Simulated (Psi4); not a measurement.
**A workflow on MnF2 (SMILES [F][Mn][F])**

Wanted: a structure relaxation (UBP86/aug-cc-pVDZ), then vibrational wavenumbers, then the vertical excitations (TDA-BP86/aug-cc-pVDZ) of MnF2. 

The results are computed with Psi4 1.11.

**1. The system as given**

The species is MnF2 (3 atoms), meant as a sextet with charge 0. SMILES: `[F][Mn][F]`. Geometry: a GFN2-xTB relaxation, a rough one for these elements and not checked as a minimum. The run starts from this shape.

Bond lengths: Mn1–F2 1.706 Å, Mn1–F3 1.706 Å. Angles: F2–Mn1–F3 178.7°.

**2. A structure relaxation at UBP86/aug-cc-pVDZ (density fitting) (run 1)**

File calc.py:

```python
import psi4

psi4.set_memory(1600000000)
psi4.set_num_threads(1)
psi4.core.set_output_file('output.dat', False)

m = psi4.geometry("""
0 6
Mn    -0.02067360    -0.01188638    -0.00032125
F     -0.01918072    -0.03063246     3.22340034
F      0.03985432     0.04251884    -3.22307908
units bohr
""")

psi4.set_options(dict(basis='aug-cc-pVDZ', reference='uks', geom_maxiter=60))

e_tot, wfn = psi4.optimize('bp86', return_wfn=True)
print(f'bp86 energy: {e_tot:.10f} Eh')
print(m.to_string(dtype='xyz', units='Angstrom'))
```

Command:

```console
$ python calc.py
```

output.dat:

```text
[...]
  Running in cs symmetry.
[...]
  Nuclear repulsion =  152.151313776089495
[...]
  Multiplicity = 6
[...]
  Nalpha       = 24
  Nbeta        = 19
[...]
    Number of basis functions: 105
[...]
   @DF-UKS iter   1: -1341.31955475923269    8.69653e+00   6.51487e-02 ADIIS/DIIS
[...]
   @DF-UKS iter   9: -1351.01460413605105    4.54747e-13   8.32614e-10 DIIS
[...]
   @S^2 Observed:                8.759417310E+00
[...]
    Orbital Energies [Eh]
    ---------------------
    Alpha Occupied:
       1Ap  -234.330686     2Ap   -26.959475     3Ap   -24.274677
       4Ap   -24.274637     1App  -23.108701     5Ap   -23.108701
       6Ap   -23.101427     7Ap    -3.146889     2App   -2.052877
       8Ap    -2.052877     9Ap    -2.041312    10Ap    -1.036359
      11Ap    -1.025430    12Ap    -0.419767    13Ap    -0.378756
       3App   -0.378756    14Ap    -0.351092    15Ap    -0.340495
       4App   -0.340495    16Ap    -0.319147     5App   -0.319147
      17Ap    -0.260548     6App   -0.255831    18Ap    -0.255831
    Alpha Virtual:
      19Ap    -0.069415     7App   -0.038342    20Ap    -0.038342
[...]
  @DF-UKS Final Energy: -1351.01460413605105
   => Energetics <=
    Nuclear Repulsion Energy =            144.4826290501142694
    One-Electron Energy =               -2153.3623598707363271
    Two-Electron Energy =                 731.0895074279785604
    DFT Exchange-Correlation Energy =     -73.2243807434074228
    Empirical Dispersion Energy =           0.0000000000000000
    VV10 Nonlocal Energy =                  0.0000000000000000
    Total Energy =                      -1351.0146041360510480
[...]
 Multipole Moments:
 ------------------------------------------------------------------------------------
     Multipole            Electronic (a.u.)      Nuclear  (a.u.)        Total (a.u.)
 ------------------------------------------------------------------------------------
 L = 1.  Multiply by 2.5417464519 to convert [e a0] to [Debye]
 Dipole X            :          0.0023705           -0.0007886            0.0015819
 Dipole Y            :         -0.0000325            0.0000108           -0.0000218
 Dipole Z            :          0.0000000            0.0000000            0.0000000
 Magnitude           :                                                    0.0015820
[...]
  -Total Gradient:
     Atom            X                  Y                   Z
    ------   -----------------  -----------------  -----------------
       1        0.000021682520    -0.000000344316     0.000000000000
       2       -0.000009430724     0.000006559100     0.000000000000
       3       -0.000009604869    -0.000006250668     0.000000000000
[...]
    Final optimized geometry and variables:
    Molecular point group: cs
    Full point group: Cs
    Geometry (in Bohr), charge = 0, multiplicity = 6:
    MN           0.000769031704    -0.000010501831     0.000000000000
    F            0.045038035919     3.394572789457     0.000000000000
    F           -0.047261859529    -3.394542421114     0.000000000000
[...]
```

Standard output:

```text
Some dependencies such as QCElemental have not yet finished migration to pydantic v2. If issues are encountered please downgrade pydantic or upgrade QCElemental as appropriate
Optimizer: Optimization complete!
bp86 energy: -1351.0146041361 Eh
3
0 6 F2Mn
Mn                    0.000406954052    -0.000005557330     0.000000000000
F                     0.023833102222     1.796330560141     0.000000000000
F                    -0.025009898997    -1.796314489906     0.000000000000
```

Wall time 83 s (1 thread of Intel Xeon Platinum 8488C (Sapphire Rapids), shared host); peak memory 1 GiB.

The path in brief:

```
step  energy from the first frame kept (eV)  largest force (eV/Å)
   0                                 0.0000                2.6953
   1                                -0.2180                0.3597
   2                                -0.2229                0.0767
   3                                -0.2232                0.0177
   4                                -0.2232                0.0124
   5                                -0.2232                0.0083
   6                                -0.2232                0.0011
```

After the run. Bond lengths: Mn1–F2 1.796 Å, Mn1–F3 1.796 Å. Angles: F2–Mn1–F3 179.9°.

**3. Vibrational wavenumbers at UBP86/aug-cc-pVDZ (density fitting) (run 2)**

File job.dat:

```
memory 1600 MB

molecule {
  0 6
  Mn     0.00000000     0.00000000     0.00000000
  F      0.00000000     0.00000000    -3.39487031
  F      0.00000000     0.00000000     3.39487031
  units bohr
  symmetry c1
}

set globals {
  reference uks
  t 298.15
  rotational_symmetry_number 2
}

e_tot, wfn = frequencies("bp86/aug-cc-pVDZ", return_wfn=True)
print_variables()
```

Command:

```console
$ psi4 job.dat job.out -n 1
```

job.out (excerpt; [...] marks lines left out):

```text
[...]
  Running in c1 symmetry.
[...]
  Nuclear repulsion =  144.482691593600237
[...]
  Multiplicity = 6
[...]
  Nalpha       = 24
  Nbeta        = 19
[...]
    Number of basis functions: 105
[...]
   @DF-UKS iter   1: -1340.72807221740027    9.18657e+00   4.88785e-02 ADIIS/DIIS
[...]
   @DF-UKS iter  13: -1351.01460415041402   -3.63798e-12   4.92321e-09 DIIS
[...]
   @S^2 Observed:                8.759410189E+00
[...]
  @DF-UKS Final Energy: -1351.01460415041402
   => Energetics <=
    Nuclear Repulsion Energy =            144.5172212988524336
    One-Electron Energy =               -2153.4318060716250329
    Two-Electron Energy =                 731.1245647863397608
    DFT Exchange-Correlation Energy =     -73.2245841639811772
    Empirical Dispersion Energy =           0.0000000000000000
    VV10 Nonlocal Energy =                  0.0000000000000000
    Total Energy =                      -1351.0146041504140157
[...]
 Multipole Moments:
[...]
  -Total Gradient:
     Atom            X                  Y                   Z
    ------   -----------------  -----------------  -----------------
       1        0.000000000001     0.000000000000     0.000000003312
       2       -0.000000000000     0.000000000000     0.000187360638
       3        0.000000000000    -0.000000000000    -0.000187363950
[...]
  ==> Harmonic Vibrational Analysis <==
[...]
  Freq [cm^-1]                 112.1715            112.1871            575.5531
[...]
  IR activ [km/mol]            30.6965             30.7109              0.0000
[...]
  Freq [cm^-1]                 715.0258
[...]
  IR activ [km/mol]            234.0913
[...]
  Total E_0, Enthalpy at 0 [K]                                                        -1351.01115287 [Eh]
[...]
  Total H, Enthalpy at  298.15 [K]                                                    -1351.00614440 [Eh]
[...]
  Total G, Gibbs energy at  298.15 [K]                                                -1351.03724503 [Eh]
[...]
```

On the terminal:

```text
Warning: used thermodynamics relations inappropriate for low-frequency modes: ['112.1715' '112.1871' '575.5531']
```

Run time: 3.1 min. Hardware: 1 thread of Intel Xeon Platinum 8488C (Sapphire Rapids), shared host; peak memory 1 GiB.

**4. The vertical excitations at TDA-BP86/aug-cc-pVDZ (density fitting, save jk yes) (run 3)**

File run.py:

```python
import psi4

psi4.set_memory(1600000000)
psi4.set_num_threads(1)
psi4.set_output_file('output.dat', False)

molecule = psi4.geometry("""
0 6
Mn    -0.004583    -0.002635    -0.000071
F     -0.020171    -0.022523     1.796240
F      0.012729     0.018244    -1.796355
""")

psi4.set_options({
    'basis': 'aug-cc-pVDZ',
    'reference': 'uks',
    'save_jk': True,
})

from psi4.driver.procrouting.response.scf_response import tdscf_excitations
e, wfn = psi4.energy("bp86", return_wfn=True)
states = tdscf_excitations(wfn, states=6, tda=True)
for k, s in enumerate(states, 1):
    print(f"root {k}: {s['EXCITATION ENERGY'] * 27.211386:.4f} eV  f = {s['OSCILLATOR STRENGTH (LEN)']:.4f}  {s['SYMMETRY']}")
print(f'bp86 energy: {e:.10f} Eh')
for k, v in sorted(psi4.core.scalar_variables().items()):
    print(f'{k:45s} {v:18.10f}')
```

Command:

```console
$ python run.py
```

output.dat (excerpt; [...] marks lines left out):

```text
[...]
  Running in cs symmetry.
[...]
  Nuclear repulsion =  144.482634142611971
[...]
  Multiplicity = 6
[...]
  Nalpha       = 24
  Nbeta        = 19
[...]
    Number of basis functions: 105
[...]
   @DF-UKS iter   1: -1340.72806762884056    9.18658e+00   6.51954e-02 DIIS/ADIIS
[...]
   @DF-UKS iter  16: -1351.01460413434984   -2.36296e-08   5.53712e-07 DIIS
[...]
   @S^2 Observed:                8.759417025E+00
[...]
  @DF-UKS Final Energy: -1351.01460413434984
   => Energetics <=
    Nuclear Repulsion Energy =            144.4826341426119711
    One-Electron Energy =               -2153.3620115588610133
    Two-Electron Energy =                 731.0891099691743875
    DFT Exchange-Correlation Energy =     -73.2243366872751977
    Empirical Dispersion Energy =           0.0000000000000000
    VV10 Nonlocal Energy =                  0.0000000000000000
    Total Energy =                      -1351.0146041343498382
[...]
 Multipole Moments:
 ------------------------------------------------------------------------------------
     Multipole            Electronic (a.u.)      Nuclear  (a.u.)        Total (a.u.)
 ------------------------------------------------------------------------------------
 L = 1.  Multiply by 2.5417464519 to convert [e a0] to [Debye]
 Dipole X            :          0.0023679           -0.0007878            0.0015802
 Dipole Y            :         -0.0000295            0.0000107           -0.0000188
 Dipole Z            :          0.0000000            0.0000000            0.0000000
 Magnitude           :                                                    0.0015803
[...]
**********                               WARNING                                **********
**********       The names of excited state variables changed between 1.5       **********
[...]
**********                               WARNING                                **********
**********  Length-gauge rotatory strengths are **NOT** gauge-origin invariant  **********
[...]
                                    Excitation Energy         Total Energy        Oscillator Strength             Rotatory Strength
[...]
Excited State    1 (1 Ap):   0.16884 au   269.86 nm f = 0.0000
[...]
Excited State    3 (1 App):   0.16973 au   268.44 nm f = 0.0010
[...]
Excited State    4 (1 Ap):   0.16973 au   268.44 nm f = 0.0010
[...]
Excited State    5 (1 App):   0.17984 au   253.36 nm f = 0.0000
[...]
Excited State    6 (1 Ap):   0.17984 au   253.36 nm f = 0.0000
[...]
```

The script printed:

```text
root 1: 4.5943 eV  f = 0.0000  Ap
root 2: 4.5943 eV  f = 0.0000  App
root 3: 4.6187 eV  f = 0.0010  App
root 4: 4.6187 eV  f = 0.0010  Ap
root 5: 4.8936 eV  f = 0.0000  App
root 6: 4.8936 eV  f = 0.0000  Ap
bp86 energy: -1351.0146041343 Eh
CURRENT ENERGY                                  -1351.0146041343
CURRENT REFERENCE ENERGY                        -1351.0146041343
DD SOLVATION ENERGY                                 0.0000000000
DFT FUNCTIONAL TOTAL ENERGY                     -1351.0146041343
DFT TOTAL ENERGY                                -1351.0146041343
DFT VV10 ENERGY                                     0.0000000000
DFT XC ENERGY                                     -73.2243366873
GRID ELECTRONS ALPHA                               23.9999621079
GRID ELECTRONS BETA                                18.9999653644
GRID ELECTRONS TOTAL                               42.9999274723
NUCLEAR REPULSION ENERGY                          144.4826341426
ONE-ELECTRON ENERGY                             -2153.3620115589
PCM POLARIZATION ENERGY                             0.0000000000
PE ENERGY                                           0.0000000000
SCF ITERATION ENERGY                            -1351.0146041343
SCF ITERATIONS                                     16.0000000000
SCF TOTAL ENERGY                                -1351.0146041343
TWO-ELECTRON ENERGY                               731.0891099692
XC GRID RADIAL POINTS                              75.0000000000
XC GRID SPHERICAL POINTS                          302.0000000000
XC GRID TOTAL POINTS                            66858.0000000000
```

Wall time 25 s (1 thread of Intel Xeon Platinum 8488C (Sapphire Rapids), shared host); peak memory 0.91 GiB.

The roots found:

```csv
excited state,energy (eV),strength,label
1,4.594,0.0000,Ap 1
2,4.594,0.0000,App 1
3,4.619,0.0009,App 1
4,4.619,0.0009,Ap 1
5,4.894,0.0000,App 1
6,4.894,0.0000,Ap 1
```

**5. What came out**

| quantity | value |
| --- | --- |
| run 1, UBP86/aug-cc-pVDZ: total energy at the end | -1351.01460 Eh |
| run 1, UBP86/aug-cc-pVDZ: dipole moment | 0.00 D |
| run 1, UBP86/aug-cc-pVDZ: HOMO energy (highest over α and β) | -6.96 eV |
| run 1, UBP86/aug-cc-pVDZ: LUMO energy (lowest over α and β) | -4.39 eV |
| run 1, UBP86/aug-cc-pVDZ: ⟨S²⟩ | 8.759 |
| run 2, UBP86/aug-cc-pVDZ: lowest harmonic wavenumber | 112 cm⁻¹ |
| run 2, UBP86/aug-cc-pVDZ: highest harmonic wavenumber | 715 cm⁻¹ |
| run 2, UBP86/aug-cc-pVDZ: zero-point energy | 9.1 kJ/mol |
| run 2, UBP86/aug-cc-pVDZ: ideal-gas entropy at 298.15 K (symmetry number 2 as used) | 65.5 cal/(mol K) |
| run 3, TDA-BP86/aug-cc-pVDZ: ground-state or mean-field energy | -1351.01460 Eh |
| run 3, TDA-BP86/aug-cc-pVDZ: dipole moment (BP86 Kohn–Sham density) | 0.00 D |
| run 3, TDA-BP86/aug-cc-pVDZ: HOMO energy (BP86 Kohn–Sham orbitals) (highest over α and β) | -6.96 eV |
| run 3, TDA-BP86/aug-cc-pVDZ: LUMO energy (BP86 Kohn–Sham orbitals) (lowest over α and β) | -4.39 eV |
| run 3, TDA-BP86/aug-cc-pVDZ: ⟨S²⟩ of the reference determinant | 8.759 |
| run 3, TDA-BP86/aug-cc-pVDZ: lowest excitation energy | 4.59 eV |

In words: The optimisation (run 1, UBP86/aug-cc-pVDZ) took 7 steps and changed the energy by -0.223 eV. All 4 modes (run 2, UBP86/aug-cc-pVDZ) are real, so the shape is a minimum at this level.
